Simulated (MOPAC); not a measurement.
**C2H5BNO− (SMILES CO[BH2-]C#N), step by step**

We compute a geometry optimisation (singlet C2H5BNO−, MNDO), then a structure relaxation (singlet C2H5BNO−, MNDO), then a calculation of the kind “saddle” (singlet C2H5BNO−, MNDO), then a saddle-point search (singlet C2H5BNO−, MNDO), then the harmonic vibrations (singlet C2H5BNO−, MNDO), then a reaction path (singlet C2H5BNO−, MNDO) of C2H5BNO. 

The results are computed with MOPAC 23.2.5.

9 further runs of the same task are left out: 9 set aside as unsound or not needed.

## Step 1: The system as given

C2H5BNO− has 10 atoms, charge -1, and is taken as a singlet. SMILES: `CO[BH2-]C#N`. The coordinates come from a GFN2-xTB relaxation. This is one conformer, not always the lowest. The run starts from this shape.

Bond lengths: C1–O2 1.371 Å, O2–B3 1.521 Å, B3–C4 1.573 Å, C4–N5 1.157 Å, C1–H6 1.107 Å, C1–H7 1.109 Å, C1–H8 1.101 Å, B3–H9 1.209 Å, B3–H10 1.230 Å. Some angles: C1–O2–B3 114.3°, O2–B3–C4 110.9°, B3–C4–N5 178.9°, O2–C1–H6 112.9°, O2–C1–H7 112.5°, O2–C1–H8 109.1°, O2–B3–H9 106.7°, O2–B3–H10 110.7°, C4–B3–H9 109.2°, C4–B3–H10 107.5°.

## Step 2: A structure relaxation at MNDO (run 1)

Input file job.mop:

```
MNDO CHARGE=-1 GNORM=0.2 CYCLES=200 AUX(PRECISION=6) THREADS=1
C2H5BNO

C -0.800820 1 -0.135050 1 1.143330 1
O -0.316660 1 0.921530 1 0.416680 1
B 0.808890 1 0.558500 1 -0.540210 1
C 0.304060 1 -0.437500 1 -1.647580 1
N -0.047170 1 -1.181470 1 -2.460620 1
H -1.236990 1 -0.929980 1 0.508780 1
H -0.018240 1 -0.618480 1 1.762340 1
H -1.590590 1 0.226030 1 1.820760 1
H 1.166910 1 1.588240 1 -1.063480 1
H 1.730590 1 0.008180 1 0.060010 1
```

On the command line:

```sh
mopac job.mop
```

job.out:

```text
MOPAC v23.2.5
MNDO CALCULATION RESULTS
[...]
 *  GNORM      - EXIT WHEN GRADIENT NORM DROPS BELOW 0.200
[...]
           Empirical Formula: C2 H5 N O B  =    10 atoms
      MOLECULAR POINT GROUP   :   C1
[...]
 CYCLE:     1 TIME:   0.004 TIME LEFT:  2.00D  GRAD.:   106.161 HEAT: -92.31936
[...]
 CYCLE:    69 TIME:   0.004 TIME LEFT:  2.00D  GRAD.:     0.141 HEAT: -97.36225
[...]
     SCF FIELD WAS ACHIEVED
[...]
          FINAL HEAT OF FORMATION =        -97.36225 KCAL/MOL =    -407.36366 KJ/MOL
          COSMO AREA              =        116.75 SQUARE ANGSTROMS
          COSMO VOLUME            =         99.95 CUBIC ANGSTROMS
          GRADIENT NORM           =          0.14061          =       0.04447 PER ATOM
          IONIZATION POTENTIAL    =          5.514229 EV
          HOMO LUMO ENERGIES (EV) =         -5.514  7.363
          NO. OF FILLED LEVELS    =         14
          MOLECULAR WEIGHT        =         69.8776         POINT GROUP:  C1
[...]
                             CARTESIAN COORDINATES
   1    C       -0.785494738    -0.047100694     1.332652699
   2    O       -0.389712378     0.775905897     0.310709140
   3    B        0.750198582     0.428568152    -0.532927779
   4    C        0.326858668    -0.415575729    -1.754879618
   5    N        0.050475914    -1.049143650    -2.698101055
   6    H       -1.078110580    -1.083752985     1.012685793
   7    H       -0.019235827    -0.173817855     2.146114443
   8    H       -1.692886421     0.399901120     1.823092754
   9    H        1.226789361     1.445661868    -0.940832370
  10    H        1.602774482    -0.180870197     0.047856599
           Empirical Formula: C2 H5 N O B  =    10 atoms
[...]
              NET ATOMIC CHARGES AND DIPOLE CONTRIBUTIONS
  ATOM NO.   TYPE          CHARGE      No. of ELECS.   s-Pop       p-Pop
    1          C           0.274136        3.7259     1.20883     2.51704
    2          O          -0.344890        6.3449     1.78931     4.55558
    3          B          -0.121823        3.1218     1.07139     2.05043
    4          C           0.003571        3.9964     1.34092     2.65551
    5          N          -0.347928        5.3479     1.81900     3.52893
    6          H          -0.073587        1.0736     1.07359
    7          H          -0.077700        1.0777     1.07770
    8          H          -0.064390        1.0644     1.06439
    9          H          -0.112805        1.1128     1.11280
   10          H          -0.134584        1.1346     1.13458
 DIPOLE           X         Y         Z       TOTAL
 POINT-CHG.    -1.894    -0.386     2.070     2.832
 HYBRID         0.143    -0.286     0.481     0.577
 SUM           -1.751    -0.672     2.551     3.166
[...]
 * JOB ENDED NORMALLY *
[...]
```

It took 0.2 s on 1 thread of AMD EPYC 7R13 (Zen 3), shared host.

Steps, from the record of the run:

```tsv
step	energy from the first frame kept (eV)	largest force (eV/Å)
0	0.0000	2.6434
3	-0.1338	0.8759
6	-0.1541	0.6429
9	-0.1756	0.8787
12	-0.1981	0.2051
15	-0.2054	0.1264
18	-0.2078	0.1182
21	-0.2101	0.0875
24	-0.2137	0.1271
27	-0.2158	0.0403
30	-0.2163	0.0507
33	-0.2165	0.0112
36	-0.2165	0.0070
39	-0.2167	0.0448
42	-0.2178	0.0354
45	-0.2182	0.0314
48	-0.2184	0.0125
51	-0.2185	0.0083
54	-0.2186	0.0696
57	-0.2187	0.0118
60	-0.2185	0.1270
63	-0.2187	0.0087
66	-0.2187	0.0094
68	-0.2187	0.0033
```

After the run. Bond lengths: C1–O2 1.371 Å, O2–B3 1.460 Å, B3–C4 1.544 Å, C4–N5 1.169 Å, C1–H6 1.124 Å, C1–H7 1.125 Å, C1–H8 1.124 Å, B3–H9 1.195 Å, B3–H10 1.198 Å. Some angles: C1–O2–B3 120.9°, O2–B3–C4 111.9°, B3–C4–N5 177.6°, O2–C1–H6 114.6°, O2–C1–H7 114.2°, O2–C1–H8 108.6°, O2–B3–H9 107.8°, O2–B3–H10 113.4°, C4–B3–H9 107.7°, C4–B3–H10 107.5°.

## Step 3: Base: a structure relaxation at MNDO (run 2)

Input file input.mop:

```
MNDO CYCLES=200 GNORM=0.2 SINGLET CHARGE=-1 THREADS=1 AUX(PRECISION=6)


C -0.800820 1 -0.135050 1 1.143330 1
O -0.316660 1 0.921530 1 0.416680 1
B 0.808890 1 0.558500 1 -0.540210 1
C 0.304060 1 -0.437500 1 -1.647580 1
N -0.047170 1 -1.181470 1 -2.460620 1
H -1.236990 1 -0.929980 1 0.508780 1
H 0.710518 1 1.141550 1 0.529715 1
H -1.590590 1 0.226030 1 1.820760 1
H 1.166910 1 1.588240 1 -1.063480 1
H 1.730590 1 0.008180 1 0.060010 1
```

On the command line:

```sh
mopac input.mop
```

input.out:

```text
MOPAC v23.2.5
MNDO CALCULATION RESULTS
[...]
 *  GNORM      - EXIT WHEN GRADIENT NORM DROPS BELOW 0.200
[...]
           Empirical Formula: C2 H5 N O B  =    10 atoms
      MOLECULAR POINT GROUP   :   C1
[...]
 CYCLE:     1 TIME:   0.004 TIME LEFT:  2.00D  GRAD.:   275.812 HEAT:  47.33119
[...]
 CYCLE:    81 TIME:   0.004 TIME LEFT:  2.00D  GRAD.:     0.093 HEAT: -33.70096
[...]
     SCF FIELD WAS ACHIEVED
[...]
          FINAL HEAT OF FORMATION =        -33.70096 KCAL/MOL =    -141.00483 KJ/MOL
          COSMO AREA              =        118.62 SQUARE ANGSTROMS
          COSMO VOLUME            =        102.55 CUBIC ANGSTROMS
          GRADIENT NORM           =          0.09264          =       0.02930 PER ATOM
          IONIZATION POTENTIAL    =          2.063942 EV
          HOMO LUMO ENERGIES (EV) =         -2.064  6.588
          NO. OF FILLED LEVELS    =         14
          MOLECULAR WEIGHT        =         69.8776         POINT GROUP:  C1
[...]
                             CARTESIAN COORDINATES
   1    C       -0.900438623     0.026756570     1.317542247
   2    O       -0.215272802     0.813950901     0.382685442
   3    B        0.867046405     0.364045079    -0.564533183
   4    C        0.264515528    -0.392125092    -1.749326779
   5    N       -0.139485136    -0.968064726    -2.681610649
   6    H       -0.293468375    -0.703627547     1.854398577
   7    H        0.087314998     1.600098537     0.837482743
   8    H       -1.858136337    -0.326306073     0.934505099
   9    H        1.412786310     1.345768712    -0.971046233
  10    H        1.662073324    -0.327216976    -0.010791503
           Empirical Formula: C2 H5 N O B  =    10 atoms
[...]
              NET ATOMIC CHARGES AND DIPOLE CONTRIBUTIONS
  ATOM NO.   TYPE          CHARGE      No. of ELECS.   s-Pop       p-Pop
    1          C          -0.580734        4.5807     1.33788     3.24286
    2          O           0.046853        5.9531     1.66936     4.28379
    3          B          -0.152354        3.1524     1.09722     2.05513
    4          C           0.000775        3.9992     1.31703     2.68220
    5          N          -0.296913        5.2969     1.81870     3.47821
    6          H          -0.010966        1.0110     1.01097
    7          H           0.201084        0.7989     0.79892
    8          H           0.001561        0.9984     0.99844
    9          H          -0.112835        1.1128     1.11284
   10          H          -0.096470        1.0965     1.09647
 DIPOLE           X         Y         Z       TOTAL
 POINT-CHG.     0.397     2.266    -0.862     2.456
 HYBRID         0.645    -0.539    -0.141     0.853
 SUM            1.042     1.726    -1.003     2.252
[...]
 * JOB ENDED NORMALLY *
[...]
```

Wall time 0.24 s (1 thread of AMD EPYC 7R13 (Zen 3), shared host).

Step by step:

```tsv
step	energy from the first frame kept (eV)	largest force (eV/Å)
0	0.0000	7.9723
4	-2.7415	3.7927
8	-3.1511	1.1549
12	-3.1962	0.7487
16	-3.2403	0.3592
20	-3.3178	0.6849
24	-3.4124	0.6589
28	-3.4579	0.2782
32	-3.4680	0.1476
36	-3.4743	0.1177
40	-3.4783	0.0552
44	-3.4808	0.1387
48	-3.4951	0.2705
52	-3.5049	0.1713
56	-3.5087	0.0776
60	-3.5104	0.0823
64	-3.5122	0.1414
68	-3.5134	0.0374
72	-3.5137	0.0419
76	-3.5139	0.0059
80	-3.5139	0.0023
```

After the run. Bond lengths: C1–O2 1.401 Å, O2–B3 1.507 Å, B3–C4 1.529 Å, C4–N5 1.168 Å, C1–H6 1.091 Å, O2–H7 0.957 Å, C1–H8 1.090 Å, B3–H9 1.195 Å, B3–H10 1.190 Å. Some angles: C1–O2–B3 127.1°, O2–B3–C4 110.6°, B3–C4–N5 176.9°, C1–O2–H7 107.4°, B3–O2–H7 108.5°, O2–C1–H6 115.6°, O2–C1–H8 112.2°, O2–B3–H9 107.3°, O2–B3–H10 111.1°, C4–B3–H9 108.8°.

## Step 4: A calculation of the kind “saddle” at MNDO (run 3)

Input file job.mop:

```
MNDO XYZ BAR=0.05 SADDLE CHARGE=-1 AUX(PRECISION=6) T=10M THREADS=1
C2H5BNO
CO[BH2-]C#N
C     -0.785495    -0.047101     1.332653
O     -0.389712     0.775906     0.310709
B      0.750199     0.428568    -0.532928
C      0.326859    -0.415576    -1.754880
N      0.050476    -1.049144    -2.698101
H     -1.078111    -1.083753     1.012686
H     -0.019236    -0.173818     2.146114
H     -1.692886     0.399901     1.823093
H      1.226789     1.445662    -0.940832
H      1.602774    -0.180870     0.047857

C     -0.900439     0.026757     1.317542
O     -0.215273     0.813951     0.382685
B      0.867046     0.364045    -0.564533
C      0.264516    -0.392125    -1.749327
N     -0.139485    -0.968065    -2.681611
H     -0.293468    -0.703628     1.854399
H      0.087315     1.600099     0.837483
H     -1.858136    -0.326306     0.934505
H      1.412786     1.345769    -0.971046
H      1.662073    -0.327217    -0.010792
```

On the command line:

```sh
mopac job.mop
```

job.out:

```text
MOPAC v23.2.5
MNDO CALCULATION RESULTS
[...]
           Empirical Formula: C2 H5 N O B  =    10 atoms
      MOLECULAR POINT GROUP   :   C1
[...]
 GRADIENT NORM       0.098037
[...]
 GRADIENT NORM       3.716734
[...]
 GRADIENT NORM      42.127446
[...]
     SCF FIELD WAS ACHIEVED
[...]
          FINAL HEAT OF FORMATION =         -1.59341 KCAL/MOL =      -6.66682 KJ/MOL
          COSMO AREA              =        117.76 SQUARE ANGSTROMS
          COSMO VOLUME            =        101.44 CUBIC ANGSTROMS
          GRADIENT NORM           =          6.94877          =       2.19739 PER ATOM
          IONIZATION POTENTIAL    =          2.998469 EV
          HOMO LUMO ENERGIES (EV) =         -2.998  6.883
          NO. OF FILLED LEVELS    =         14
          MOLECULAR WEIGHT        =         69.8776         POINT GROUP:  C1
[...]
                             CARTESIAN COORDINATES
   1    C       -0.811650661     0.131373365     1.342857381
   2    O       -0.231204546     0.839287884     0.226380579
   3    B        0.893297698     0.374977302    -0.623204722
   4    C        0.359157452    -0.428282812    -1.818123784
   5    N       -0.043166637    -1.029162921    -2.736589503
   6    H       -0.218120257    -0.698884754     1.739404573
   7    H       -0.159881490     1.370650087     1.207690733
   8    H       -1.850153651    -0.159626348     1.147529672
   9    H        1.450217560     1.350838476    -1.033327675
  10    H        1.682793252    -0.289746782    -0.025107031
           Empirical Formula: C2 H5 N O B  =    10 atoms
[...]
              NET ATOMIC CHARGES AND DIPOLE CONTRIBUTIONS
  ATOM NO.   TYPE          CHARGE      No. of ELECS.   s-Pop       p-Pop
    1          C          -0.410510        4.4105     1.36242     3.04809
    2          O          -0.178822        6.1788     1.76623     4.41260
    3          B          -0.145210        3.1452     1.08568     2.05953
    4          C           0.005979        3.9940     1.32658     2.66744
    5          N          -0.321527        5.3215     1.81901     3.50252
    6          H          -0.024585        1.0246     1.02458
    7          H           0.329364        0.6706     0.67064
    8          H          -0.027839        1.0278     1.02784
    9          H          -0.114420        1.1144     1.11442
   10          H          -0.112432        1.1124     1.11243
 DIPOLE           X         Y         Z       TOTAL
 POINT-CHG.    -0.376     2.097     0.869     2.300
 HYBRID         0.256    -0.940    -0.208     0.996
 SUM           -0.120     1.157     0.660     1.338
[...]
 * JOB ENDED NORMALLY *
[...]
```

Run time: 0.79 s. Hardware: 1 thread of AMD EPYC 7R13 (Zen 3), shared host.

(Part 1 of 2 ends here.)
